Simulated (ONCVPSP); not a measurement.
# An ONCV potential for protactinium, from input to tests

Do these settings give a usable potential? It is generated, then checked for transferability, scattering, ghosts and hardness.

Program: ONCVPSP 4.0.1.1 (patched build). Reference atom: PBE, scalar-relativistic, spherical and spin-unpolarised. All values are calculated.

## 1. Settings

Typed settings, in words:

```json
{
  "element": "protactinium (Pa, Z = 91)",
  "type": "optimised norm-conserving Vanderbilt (ONCV)",
  "frozen core": "[Xe] 4f14 5d10 6s2",
  "valence charge": "11",
  "reference configuration": "5f2 6p6 6d1 7s1.75 7p0.25",
  "partial waves": "7s: rc 2.75 bohr, ncon 3, nbas 8, qcut 2 1/bohr, 2 projectors, debl 1.5 Ha; 6p+7p: rc 2.75 bohr, ncon 4, nbas 8, qcut 5.3 1/bohr, 2 projectors; 6d: rc 3.65 bohr, ncon 4, nbas 9, qcut 4.7 1/bohr, 1 projector; 5f: rc 1.30 bohr, ncon 3, nbas 7, qcut 9.7 1/bohr, 3 projectors, debl 1.1 Ha",
  "local potential": "polynomial inside 0.90 bohr (lpopt 1, dvloc0 0 Ha)",
  "core correction": "Teter function, fcfact 1.75, rcfact 1.1"
}
```

The nodes and maxima of the atom's own shells, from an earlier all-electron run, set the scale for the radii.

All-electron outer shells of the reference configuration (PBE, scalar-relativistic, ld1.x):

| shell | level (eV) | outermost node (bohr) | outermost maximum (bohr) |
| --- | --- | --- | --- |
| 5d | -93.45 | 0.43 | 0.82 |
| 6s | -46.03 | 0.80 | 1.39 |
| 6p | -22.75 | 0.91 | 1.65 |
| 7s | -4.38 | 1.79 | 3.54 |
| 5f | -2.69 | 0.45 | 1.11 |
| 6d | -2.64 | 1.10 | 2.46 |
| 7p | -1.34 | 2.27 | 5.02 |

## 2. Generation

File Pa.dat:

```
# ATOM AND REFERENCE CONFIGURATION
# atsym  z   nc   nv     iexc    psfile
  Pa 91.00   14    5        4      upf
#
#   n    l    f
    1    0    2.00
    2    0    2.00
    2    1    6.00
    3    0    2.00
    3    1    6.00
    3    2   10.00
    4    0    2.00
    4    1    6.00
    4    2   10.00
    4    3   14.00
    5    0    2.00
    5    1    6.00
    5    2   10.00
    6    0    2.00
    5    3    2.00
    6    1    6.00
    6    2    1.00
    7    0    1.75
    7    1    0.25
#
# PSEUDOPOTENTIAL AND OPTIMIZATION
# lmax
    3
#
#   l,   rc,      ep,       ncon, nbas, qcut
    0    2.75    0.00    3    8    2.00
    1    2.75    0.00    4    8    5.30
    2    3.65    0.00    4    9    4.70
    3    1.30    0.00    3    7    9.70
#
# LOCAL POTENTIAL
# lloc, lpopt,  rc(5),   dvloc0
    4    1    0.90    0.00
#
# VANDERBILT-KLEINMAN-BYLANDER PROJECTORs
# l, nproj, debl
    0    2    1.50
    1    2    2.90
    2    1    1.50
    3    3    1.10
#
# MODEL CORE CHARGE
# icmod, fcfact, rcfact
    3    1.75    1.10
#
# LOG DERIVATIVE ANALYSIS
# epsh1, epsh2, depsh
   -2.00    5.00    0.02
#
# OUTPUT GRID
# rlmax, drl
    6.00    0.01
#
# TEST CONFIGURATIONS
# ncnf
    4
# nvcnf
#   n    l    f
    5
    5    3    2.00
    6    1    6.00
    6    2    1.00
    7    0    2.00
    7    1    0.00
#
    5
    5    3    2.00
    6    1    6.00
    6    2    1.00
    7    0    1.00
    7    1    0.00
#
    5
    5    3    2.00
    6    1    6.00
    6    2    1.00
    7    0    0.00
    7    1    0.00
#
    5
    5    3    1.00
    6    1    6.00
    6    2    2.00
    7    0    2.00
    7    1    0.00
#
```

Command:

```console
oncvpsp.x < Pa.dat > Pa.out
```

Output in Pa.out (without the consistency checks and plot data):

```text
ONCVPSP  (Optimized Norm-Conservinng Vanderbilt PSeudopotential)
scalar-relativistic version 4.0.1.1, modified

#   n    l    f        energy (Ha)
    1    0    2.00    -4.1546981E+03
    2    0    2.00    -7.7356720E+02
    2    1    6.00    -6.4462051E+02
    3    0    2.00    -1.9455955E+02
    3    1    6.00    -1.5868214E+02
    3    2   10.00    -1.2713989E+02
    4    0    2.00    -4.9212551E+01
    4    1    6.00    -3.7494278E+01
    4    2   10.00    -2.5554544E+01
    4    3   14.00    -1.2833765E+01
    5    0    2.00    -1.0840975E+01
    5    1    6.00    -7.2493816E+00
    5    2   10.00    -3.4343933E+00
    6    0    2.00    -1.6914528E+00
    5    3    2.00    -9.8867678E-02
    6    1    6.00    -8.3600666E-01
    6    2    1.00    -9.6907045E-02
    7    0    1.75    -1.6098794E-01
    7    1    0.25    -4.9140095E-02

Reference configufation results
  iterations    27
  all-electron total energy (Ha)   -2.72058844D+04

Begin loop to  construct optimized pseudo wave functions
and semi-local pseudopoentials for all angular momenta

   Wellstate for l =  0  n =  9
     eigenvalue =   1.3390
     asymptotic potential =   1.8390
     half-point radius =  5.8050

Calculating optimized projector #   1

 for l=   0

    Fraction of norm inside rc  0.139330
    Optimizing pswf for qcut=   1.99 a_B^-1,  ecut=   1.99 Ha
    Residual kinetic energy error=  2.08D-03 Ha

    Energy error per electron        Cutoff
         Ha          eV             Ha
         0.01000     0.27211        0.91
         0.00100     0.02721        9.43
         0.00010     0.00272       28.77
         0.00001     0.00027       35.67

Calculating optimized projector #   2

 for l=   0

    Fraction of norm inside rc  0.151147
    Optimizing pswf for qcut=   1.99 a_B^-1,  ecut=   1.99 Ha
    Residual kinetic energy error=  1.38D-01 Ha

    Energy error per electron        Cutoff
         Ha          eV             Ha
         0.01000     0.27211       21.81
         0.00100     0.02721       39.78
         0.00010     0.00272       49.28
         0.00001     0.00027       70.11

Calculating optimized projector #   1

 for l=   1

    Fraction of norm inside rc  0.912681
    Optimizing pswf for qcut=   5.29 a_B^-1,  ecut=  14.01 Ha
    Residual kinetic energy error=  1.52D-07 Ha

    Energy error per electron        Cutoff
         Ha          eV             Ha
         0.01000     0.27211        3.42
         0.00100     0.02721        7.47
         0.00010     0.00272       10.05
         0.00001     0.00027       11.57

Calculating optimized projector #   2

 for l=   1

    Fraction of norm inside rc  0.034618
    Optimizing pswf for qcut=   5.29 a_B^-1,  ecut=  14.01 Ha
    Residual kinetic energy error=  1.11D-07 Ha

    Energy error per electron        Cutoff
         Ha          eV             Ha
         0.01000     0.27211        2.27
         0.00100     0.02721        3.87
         0.00010     0.00272        8.65
         0.00001     0.00027       10.93

Calculating optimized projector #   1

 for l=   2

    Fraction of norm inside rc  0.674905
    Optimizing pswf for qcut=   4.70 a_B^-1,  ecut=  11.06 Ha
    Residual kinetic energy error=  5.04D-10 Ha

    Energy error per electron        Cutoff
         Ha          eV             Ha
         0.01000     0.27211        3.30
         0.00100     0.02721        4.74
         0.00010     0.00272        6.07
         0.00001     0.00027        7.15

   Wellstate for l =  3  n =  6
     eigenvalue =   1.0011
     asymptotic potential =   1.5011
     half-point radius =  3.6731

   Wellstate for l =  3  n =  7
     eigenvalue =   2.1011
     asymptotic potential =   2.6011
     half-point radius =  3.9002

Calculating optimized projector #   1

 for l=   3

    Fraction of norm inside rc  0.429218
    Optimizing pswf for qcut=   9.70 a_B^-1,  ecut=  47.08 Ha
    Residual kinetic energy error=  2.62D-04 Ha

    Energy error per electron        Cutoff
         Ha          eV             Ha
         0.01000     0.27211       35.80
         0.00100     0.02721       42.97
         0.00010     0.00272       75.79
         0.00001     0.00027      175.05

Calculating optimized projector #   2

 for l=   3

    Fraction of norm inside rc  0.121901
    Optimizing pswf for qcut=   9.70 a_B^-1,  ecut=  47.08 Ha
    Residual kinetic energy error=  1.73D-04 Ha

    Energy error per electron        Cutoff
         Ha          eV             Ha
         0.01000     0.27211       33.98
         0.00100     0.02721       42.07
         0.00010     0.00272       49.13
         0.00001     0.00027       97.69

Calculating optimized projector #   3

 for l=   3

    Fraction of norm inside rc  0.076337
    Optimizing pswf for qcut=   9.70 a_B^-1,  ecut=  47.08 Ha
    Residual kinetic energy error=  2.92D-04 Ha

    Energy error per electron        Cutoff
         Ha          eV             Ha
         0.01000     0.27211       34.97
         0.00100     0.02721       43.36
         0.00010     0.00272       50.81
         0.00001     0.00027       91.92

Construct Vanderbilt / Kleinmman-Bylander projectors

B matrix Hermiticity error, ll=   0
   1   2   -6.5495E-05

  Orthonormal projector coefficients  1.8404E+01  1.9831E+00

B matrix Hermiticity error, ll=   1
   1   2    3.7752E-05

  Orthonormal projector coefficients  1.0543E+01  6.0096E-01

B matrix Hermiticity error, ll=   3
   1   2    1.8218E-04
   1   3   -3.2100E-04
   2   3    9.8699E-05

  Orthonormal projector coefficients -3.0695E+01  3.4726E+00 -3.2708E+00

Model core correction analysis
  based on d2Exc/dn_idn_j

d2excae - all-electron derivatives

   -1.445295D-02   -1.336708D-02   -6.238418D-03   -3.485815D-03
   -1.285568D-03
   -1.336676D-02   -2.048459D-02   -9.855120D-03   -3.199606D-03
   -8.399501D-04
   -6.238079D-03   -9.854955D-03   -1.653818D-02   -1.598875D-02
   -9.020001D-03
   -3.485084D-03   -3.198736D-03   -1.598617D-02   -2.250182D-02
   -1.639315D-02
   -1.284681D-03   -8.394879D-04   -9.010219D-03   -1.638601D-02
   -2.564488D-02

d2excps - pseudofunction derivatives with no core correction

   -3.700083D-02   -2.411601D-02   -7.980532D-03   -3.552052D-03
   -1.968162D-03
   -2.411772D-02   -2.484832D-02   -1.097940D-02   -4.012983D-03
   -1.088908D-03
   -7.980448D-03   -1.097926D-02   -1.692282D-02   -1.662582D-02
   -9.090173D-03
   -3.551284D-03   -4.012084D-03   -1.662308D-02   -2.267280D-02
   -1.641275D-02
   -1.967441D-03   -1.088468D-03   -9.080378D-03   -1.640577D-02
   -2.567808D-02

rms 2nd derivative error    5.551790E-03

rmatch, rhocmatch    1.4346    2.5086

Teter function model core charge with specified parameters

d2excps - pseudofunction derivatives with core correction

   -3.049067D-02   -2.139346D-02   -7.680466D-03   -3.500640D-03
   -1.782717D-03
   -2.139383D-02   -2.382110D-02   -1.091578D-02   -4.008910D-03
   -1.011160D-03
   -7.680179D-03   -1.091567D-02   -1.694685D-02   -1.663340D-02
   -9.081009D-03
   -3.499835D-03   -4.008021D-03   -1.663067D-02   -2.267471D-02
   -1.641110D-02
   -1.781897D-03   -1.010715D-03   -9.071214D-03   -1.640412D-02
   -2.567278D-02

rms 2nd derivative error    4.032403E-03

Pseudoatom total energy  -28.516310

Diagnostic tests using Vanderbilt-Kleinman-Bylander pseudopotentials
  1 or more projectors used as specified by nproj input data

   l    rcore       rmatch      e in        delta e   norm test  slope test

   0   2.7535839   2.8371887  -0.1609879  -0.0000206   0.9999138   1.0002230
   0   2.7535839   2.8371887   1.3390121  -0.0000048   1.0001863   1.0001863

   1   2.7535839   2.8371887  -0.8360067  -0.0000001   1.0000917   1.0000933
   1   2.7535839   2.8371887  -0.0491401   0.0000007   1.0000218   1.0000188

   2   3.6694535   3.7808660  -0.0969070  -0.0000001   0.9999999   1.0000020

   3   1.3036191   1.3431998  -0.0988677  -0.0000614   1.0000948   0.9994793
   3   1.3036191   1.3431998   1.0011323  -0.0001601   1.0003803   1.0003803
   3   1.3036191   1.3431998   2.1011323  -0.0001041   1.0004898   1.0004898

 Testing for bound ghosts
   n   l    E NL Schr. Eq   E Basis Diag.   E Cutoff

       0                      -11.583488     45.51  WARNING - GHOST(-)
       0                       -1.581605     45.51  WARNING - GHOST(-)
   1   0       -0.161008       -0.154943     45.51

       1                       -5.423334     40.14  WARNING - GHOST(-)
   2   1       -0.836007       -0.835994     40.14
   3   1       -0.049139       -0.014754     40.14

       2                       -2.370257     25.59  WARNING - GHOST(-)
   3   2       -0.096907       -0.096618     25.59

   4   3       -0.098929       -0.079547    228.16

 Testing for highly-localized positive-energy ghosts
       l    <radius>/rc     E Basis Diag.   E Cutoff

       0        0.985046        2.166564     45.51  WARNING - GHOST(+)

Test configuration 0

   n   l     f        eae           eps        diff
   1   0  2.0000-4154.69813633
   2   0  2.0000 -773.56719953
   2   1  6.0000 -644.62050793
   3   0  2.0000 -194.55955484
   3   1  6.0000 -158.68214380
   3   2 10.0000 -127.13989008
   4   0  2.0000  -49.21255085
   4   1  6.0000  -37.49427756
   4   2 10.0000  -25.55454364
   4   3 14.0000  -12.83376501
   5   0  2.0000  -10.84097515
   5   1  6.0000   -7.24938157
   5   2 10.0000   -3.43439330
   6   0  2.0000   -1.69145280
   5   3  2.0000   -0.09886768   -0.09892913   -6.14D-05
   6   1  6.0000   -0.83600666   -0.83600672   -5.94D-08
   6   2  1.0000   -0.09690705   -0.09690713   -8.73D-08
   7   0  1.7500   -0.16098794   -0.16100850   -2.06D-05
   7   1  0.2500   -0.04914009   -0.04913943    6.66D-07

    Total energies and differences
      AE_ref= -2.72058844D+04  AE_tst= -2.72058844D+04  dif=  0.00D+00
      PS_ref= -2.85163099D+01  PS_tst= -2.85163099D+01  dif=  1.42D-14
      PSP excitation error= -1.42D-14

Test configuration 1

   n   l     f        eae           eps        diff
   1   0  2.0000-4154.68530992
   2   0  2.0000 -773.55449101
   2   1  6.0000 -644.60780147
   3   0  2.0000 -194.54688727
   3   1  6.0000 -158.66947650
   3   2 10.0000 -127.12722405
   4   0  2.0000  -49.19985823
   4   1  6.0000  -37.48158467
   4   2 10.0000  -25.54185322
   4   3 14.0000  -12.82108057
   5   0  2.0000  -10.82828321
   5   1  6.0000   -7.23668636
   5   2 10.0000   -3.42168886
   6   0  2.0000   -1.67849623
   5   3  2.0000   -0.08632579   -0.08707979   -7.54D-04
   6   1  6.0000   -0.82314797   -0.82356176   -4.14D-04
   6   2  1.0000   -0.08694001   -0.08697471   -3.47D-05
   7   0  2.0000   -0.15294154   -0.15290335    3.82D-05

    Total energies and differences
      AE_ref= -2.72058844D+04  AE_tst= -2.72059121D+04  dif= -2.77D-02
      PS_ref= -2.85163099D+01  PS_tst= -2.85440431D+01  dif= -2.77D-02
      PSP excitation error=  9.69D-06

Test configuration 2

   n   l     f        eae           eps        diff
   1   0  2.0000-4154.90484182
   2   0  2.0000 -773.77307623
   2   1  6.0000 -644.82640850
   3   0  2.0000 -194.76509858
   3   1  6.0000 -158.88768961
   3   2 10.0000 -127.34542134
   4   0  2.0000  -49.41815197
   4   1  6.0000  -37.69987797
   4   2 10.0000  -25.76012630
   4   3 14.0000  -13.03931303
   5   0  2.0000  -11.04646966
   5   1  6.0000   -7.45489924
   5   2 10.0000   -3.63992666
   6   0  2.0000   -1.89764800
   5   3  2.0000   -0.30351934   -0.30181208    1.71D-03
   6   1  6.0000   -1.04214808   -1.04104883    1.10D-03
   6   2  1.0000   -0.28714305   -0.28692281    2.20D-04
   7   0  1.0000   -0.33524932   -0.33537630   -1.27D-04

    Total energies and differences
      AE_ref= -2.72058844D+04  AE_tst= -2.72056700D+04  dif=  2.14D-01
      PS_ref= -2.85163099D+01  PS_tst= -2.83017318D+01  dif=  2.15D-01
      PSP excitation error= -1.73D-04

Test configuration 3

   n   l     f        eae           eps        diff
   1   0  2.0000-4155.16060262
   2   0  2.0000 -774.02761036
   2   1  6.0000 -645.08096444
   3   0  2.0000 -195.01908054
   3   1  6.0000 -159.14167013
   3   2 10.0000 -127.59939485
   4   0  2.0000  -49.67216155
   4   1  6.0000  -37.95387320
   4   2 10.0000  -26.01408743
   4   3 14.0000  -13.29321723
   5   0  2.0000  -11.30010344
   5   1  6.0000   -7.70848227
   5   2 10.0000   -3.89339336
   6   0  2.0000   -2.15114601
   5   3  2.0000   -0.55399868   -0.54816666    5.83D-03
   6   1  6.0000   -1.29344653   -1.28988430    3.56D-03
   6   2  1.0000   -0.51443198   -0.51343668    9.95D-04

    Total energies and differences
      AE_ref= -2.72058844D+04  AE_tst= -2.72052355D+04  dif=  6.49D-01
      PS_ref= -2.85163099D+01  PS_tst= -2.78668678D+01  dif=  6.49D-01
      PSP excitation error= -4.77D-04

Test configuration 4

   n   l     f        eae           eps        diff
   1   0  2.0000-4154.83464120
   2   0  2.0000 -773.71230215
   2   1  6.0000 -644.76486599
   3   0  2.0000 -194.71681139
   3   1  6.0000 -158.83934747
   3   2 10.0000 -127.29639281
   4   0  2.0000  -49.36767952
   4   1  6.0000  -37.64895735
   4   2 10.0000  -25.70916640
   4   3 14.0000  -12.98966805
   5   0  2.0000  -10.99295475
   5   1  6.0000   -7.39731753
   5   2 10.0000   -3.57258924
   6   0  2.0000   -1.77614082
   5   3  1.0000   -0.18846726   -0.19484586   -6.38D-03
   6   1  6.0000   -0.89594847   -0.90253370   -6.59D-03
   6   2  2.0000   -0.11441683   -0.11546601   -1.05D-03
   7   0  2.0000   -0.16557729   -0.16356791    2.01D-03

    Total energies and differences
      AE_ref= -2.72058844D+04  AE_tst= -2.72058747D+04  dif=  9.71D-03
      PS_ref= -2.85163099D+01  PS_tst= -2.85055190D+01  dif=  1.08D-02
      PSP excitation error= -1.08D-03
```

Run time: 9.4 s. Hardware: 1 thread of Neoverse-N1, shared host.

All-electron and pseudo partial waves u(r) = r·R(r), from the program's wave files:

```tsv
r (bohr)	7s AE	7s PS	6d AE	6d PS
0.182	-0.0390	0.0073	0.0590	0.0014
0.365	0.0041	0.0133	0.0907	0.0112
0.548	0.1779	0.0216	-0.1808	0.0359
0.730	0.0502	0.0372	-0.2651	0.0783
0.912	-0.1449	0.0599	-0.1728	0.1379
1.095	-0.2596	0.0859	-0.0069	0.2111
1.277	-0.2712	0.1145	0.1632	0.2906
1.460	-0.2071	0.1507	0.3093	0.3700
1.642	-0.1011	0.1950	0.4212	0.4416
1.825	0.0211	0.2408	0.5009	0.5011
2.007	0.1411	0.2810	0.5523	0.5452
2.190	0.2499	0.3193	0.5814	0.5737
2.372	0.3419	0.3646	0.5935	0.5878
2.555	0.4167	0.4198	0.5933	0.5897
2.738	0.4744	0.4745	0.5841	0.5823
2.920	0.5164	0.5164	0.5690	0.5682
3.102	0.5449	0.5449	0.5499	0.5496
3.285	0.5620	0.5620	0.5281	0.5280
3.468	0.5694	0.5694	0.5047	0.5047
3.650	0.5688	0.5688	0.4806	0.4806
3.832	0.5617	0.5617	0.4561	0.4561
4.015	0.5493	0.5493	0.4315	0.4315
4.198	0.5327	0.5327	0.4071	0.4071
4.380	0.5131	0.5131	0.3834	0.3834
4.562	0.4911	0.4911	0.3603	0.3603
4.745	0.4675	0.4674	0.3378	0.3378
```

Densities times 4π (e/bohr³); a dash where the program caps the true core:

```tsv
r (bohr)	pseudo valence	true core	model core
0.182	0.09283	–	4.209
0.548	1.501	–	2.985
0.912	3.18	–	1.471
1.277	2.765	5.089	0.4717
1.642	1.97	1.053	0.08595
2.007	1.128	0.2494	0.005913
2.372	0.5577	0.06075	2.465e-07
2.738	0.2807	0.01466	7.426e-05
3.102	0.1584	0.003541	7.584e-07
3.468	0.09865	0.000846	4.2e-06
3.832	0.06568	0.0002034	2.755e-07
4.198	0.04493	4.858e-05	4e-07
4.562	0.03104	1.169e-05	1e-07
```

## 3. The configuration tests of the same run

Energies count from the reference configuration 5f2 6p6 6d1 7s1.75 7p0.25; the error is all-electron less pseudo.

| valence configuration | charge | ΔE all-electron (eV) | error AE − PS (meV) |
| --- | --- | --- | --- |
| 5f2 6p6 6d1 7s2 7p0 | 0 | -0.754 | +0.3 |
| 5f2 6p6 6d1 7s1 7p0 | +1 | 5.834 | -4.7 |
| 5f2 6p6 6d1 7s0 7p0 | +2 | 17.659 | -13 |
| 5f1 6p6 6d2 7s2 7p0 | 0 | 0.264 | -29 |

## 4. Logarithmic derivatives

Taken from the files of the generation run. The phase is arctan(r·R′/R) of the radial function R, unwrapped, with energies in Ha. A pole is an energy at which the radial function vanishes at the test radius. The pseudo phase is shifted by a multiple of π to meet the all-electron one at the reference energy. Levels narrower than the energy grid can be missing from the poles. The last column is the largest difference on the grid between −0.5 and +0.5 Ha.

| channel | radius (bohr) | reference (Ha) | poles AE | poles PS | window around the reference with phases within 0.05 rad (Ha) | largest difference near zero (rad) |
| --- | --- | --- | --- | --- | --- | --- |
| s | 2.79 | -0.16 | -1.62, 1.85 | -1.55, 1.79, 2.82 | -1.5 to 2.1 | 0.007 |
| p | 2.79 | -0.05 | -0.61, 2.91 | -0.61, 2.83 | below 3.8 | 0.000 |
| d | 3.71 | -0.10 | 0.13, 1.94, 4.78 | 0.13, 1.80, 4.18 | below 0.6 | 0.006 |
| f | 1.32 | -0.10 | 2.68 | 2.68 | the whole range | 0.000 |

Phases (rad) along the scan:

```tsv
E (Ha)	s AE	s PS	f AE	f PS
-1.98	1.124	1.284	0.696	0.695
-1.62	-1.570	-0.689	0.475	0.474
-1.26	-1.797	-1.814	0.154	0.153
-0.90	-1.918	-1.930	-0.248	-0.249
-0.54	-2.118	-2.124	-0.629	-0.629
-0.18	-2.687	-2.688	-0.911	-0.911
0.18	-3.865	-3.872	-1.103	-1.103
0.54	-4.359	-4.364	-1.234	-1.234
0.90	-4.534	-4.536	-1.328	-1.328
1.26	-4.623	-4.623	-1.398	-1.398
1.62	-4.682	-4.684	-1.454	-1.454
1.98	-4.728	-4.754	-1.499	-1.499
2.34	-4.772	-7.611	-1.538	-1.538
2.70	-4.822	-7.838	-1.573	-1.573
3.06	-4.893	-7.878	-1.604	-1.604
3.42	-5.032	-7.905	-1.634	-1.634
3.78	-5.500	-7.929	-1.663	-1.663
4.14	-7.024	-7.954	-1.693	-1.693
4.50	-7.524	-7.982	-1.724	-1.724
4.86	-7.665	-8.018	-1.758	-1.758
```

## 5. Convergence and ghost test

From the same output: the cutoffs (Ha) at which the residual kinetic energy of the hardest occupied pseudo-wave falls to 1 and 0.1 mHa per electron are 43 Ha and 76 Ha.

The program's own ghost test: GHOST(-) flagged for s at -315.2 eV, s at -43.0 eV, p at -147.6 eV, d at -64.5 eV; GHOST(+) flagged for s at 59.0 eV.

Cutoff (Ha) at which the first wave of each channel reaches a given error (Ha per electron):

```tsv
error	s	p	d	f
1.0e-02	0.9	3.4	3.3	35.8
3.2e-03	1.6	4.3	4.0	39.5
1.0e-03	9.4	7.5	4.7	43.0
3.2e-04	24.7	8.9	5.4	46.9
1.0e-04	28.8	10.1	6.1	75.8
3.2e-05	31.0	10.8	6.6	128.5
1.0e-05	35.7	11.6	7.2	175.1
```

## 6. What came out

| quantity | value |
| --- | --- |
| cutoffs for 1 and 0.1 mHa per electron, occupied waves | 43 Ha and 76 Ha |
| bound ghosts | s at -315.20 eV, s at -43.04 eV, p at -147.58 eV, d at -64.50 eV |
| GHOST(+) flags | s at 59 eV |
| largest test error (AE − PS) | -29 meV, for 5f1 6p6 6d2 7s2 7p0 |
| largest phase difference near zero energy, channels read | 0.007 rad |
| rms error of d²Exc/dn², without and with the model core | 5.55 and 4.03 mHa |

**Reading.** A bound ghost (s, p, d) makes it unfit for use: electrons can fall into a state that the atom doesn't have. The worst unpolarised test, 5f1 6p6 6d2 7s2 7p0, is off by 29 meV on 0.3 eV; by total energies transferability rates as fair. It counts as hard, with 43 Ha needed at the looser tolerance. At the looser tolerance the 5f wave is the slowest; 7s needs 9 Ha. Near zero energy the phases of the channels with partial waves agree within 0.007 rad. The program also flags highly localised states, GHOST(+) (s).
